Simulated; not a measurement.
# BiTe2: one candidate structure

Where does BiTe2 go from the start given, anatase type (I4_1/amd, No. 141)?

Computed with an electronic-structure code (DFT PBE, scalar-relativistic, plane waves, PAW, unless a step's input says otherwise).

### Step 1. The structure to begin with

Symmetry: I4_1/amd, No. 141, tetragonal system. The conventional cell has a = 5.435 Å, b = 5.435 Å, c = 13.661 Å, α = 90.00°, β = 90.00°, γ = 90.00°. Bi (site symmetry -4m2) has 6 Te at 2.78 to 2.82 Å as nearest neighbours. Around Te (site symmetry 2mm) lie 3 Bi at 2.78 to 2.82 Å.

Structure file:

```cif
data_structure
_symmetry_space_group_name_H-M 'P 1'
_symmetry_Int_Tables_number 1
_cell_length_a 7.8374
_cell_length_b 7.8374
_cell_length_c 7.8374
_cell_angle_alpha 139.426
_cell_angle_beta 139.426
_cell_angle_gamma 58.726
_cell_volume 201.75
loop_
_atom_site_label
_atom_site_type_symbol
_atom_site_fract_x
_atom_site_fract_y
_atom_site_fract_z
_atom_site_occupancy
Bi1 Bi 0.00000 0.00000 0.00000 1
Bi2 Bi 0.75000 0.25000 0.50000 1
Te1 Te 0.20660 0.20660 0.00000 1
Te2 Te 0.95660 0.45660 0.50000 1
Te3 Te 0.54340 0.04340 0.50000 1
Te4 Te 0.79340 0.79340 0.00000 1
```

This is candidate A: anatase type (I4_1/amd, No. 141).

### Step 2. Probe: one point at the start (candidate A)

Contents of input.yaml:

```yaml
crystal:
  lattice:
    - [-2.7174113059, 2.7174113059, 6.8305022892]
    - [2.7174113059, -2.7174113059, 6.8305022892]
    - [2.7174113059, 2.7174113059, -6.8305022892]
  atoms:
    - { symbol: Bi, position: [0.0, 0.0, 0.0] }
    - { symbol: Bi, position: [0.75, 0.25, 0.5] }
    - { symbol: Te, position: [0.2066, 0.2066, 0.0] }
    - { symbol: Te, position: [0.9566, 0.4566, 0.5] }
    - { symbol: Te, position: [0.5434, 0.0434, 0.5] }
    - { symbol: Te, position: [0.7934, 0.7934, 0.0] }
basis:
  ecutwfc: 420
kpoints:
  mp_grid: { grid: [6, 6, 6] }
hamiltonian:
  xc: pbe
scf:
  occupations: { method: gaussian, width: 0.1 }
  lower_state_search: "off"
output:
  forces: true
  stress: true
  eigenvalues: true
```

Run with:

```
$ dft run input.yaml --threads 1 --pin off --max-ram 2560MiB --backend cpu --events-out ev --progress --plain --runs-dir out
```

Log, shortened:

```text
Warning: RAYON_NUM_THREADS=1 ignored (pool sized by the plan → 1); use --threads N
[...]
Pseudopotentials: kind: paw
Pseudopotential: Bi, paw, valence charge 15, recommended cutoff 420 eV (normal), Bi.paw
Pseudopotential: Te, paw, valence charge 16, recommended cutoff 420 eV (normal), Te.paw
Functional definition: PBE
[...]
Crystal: 6 atoms, lattice volume = 201.755 Å³
Basis set: ecut = 420 eV, 3911 PW (Γ), FFT grids on a1+a3, a2+a3, a3, exchange–correlation on 80×80×108 points (8 copies of the dense FFT grid, shifted against one another)
Bands: 57, of which v1, the nominal top of the filled ones, is band 47 counted from 1 (46 counted from 0)
Symmetry: 16 space group operations
[...]
SCF converged after 7 iterations
Free energy (F): -52708.430364 eV
[...]
E sigma→0 (E₀):  -52708.413235 eV
Entropy (-TS):   -0.034257 eV (-5.710 meV/atom)
Fermi energy:    8.836327 eV
[...]
--- Forces (eV/Å), atoms counted from 1 ---
  atom   1  Bi    -0.00000000    -0.00000000     0.00000000
  atom   2  Bi    -0.00000000    -0.00000000     0.00000000
  atom   3  Te     0.00000000    -0.00000000     1.17377168
  atom   4  Te    -0.00000000    -0.00000000     1.17377168
  atom   5  Te     0.00000000     0.00000000    -1.17377168
  atom   6  Te     0.00000000     0.00000000    -1.17377168
[...]
--- Stress (GPa, compression-positive) ---
       19.266709       0.000000       0.000000
        0.000000      19.266709       0.000000
        0.000000       0.000000      18.772913
  P = ⅓ Tr σ = 19.1021 GPa (191.021 kbar)
--- Band table (eV; the first three rows and the last of 30) ---
[...]
```

It took 20 s on 1 thread of Arm Neoverse V1, shared host; peak memory 0.57 GiB.

The probe gives pressure 19.1 GPa, largest force 1.17 eV/Å, gap on this mesh none (metal). With stress or forces this large, a rough relaxation on a coarse mesh goes ahead of the careful one.

(Continued in part 2 of 4.)
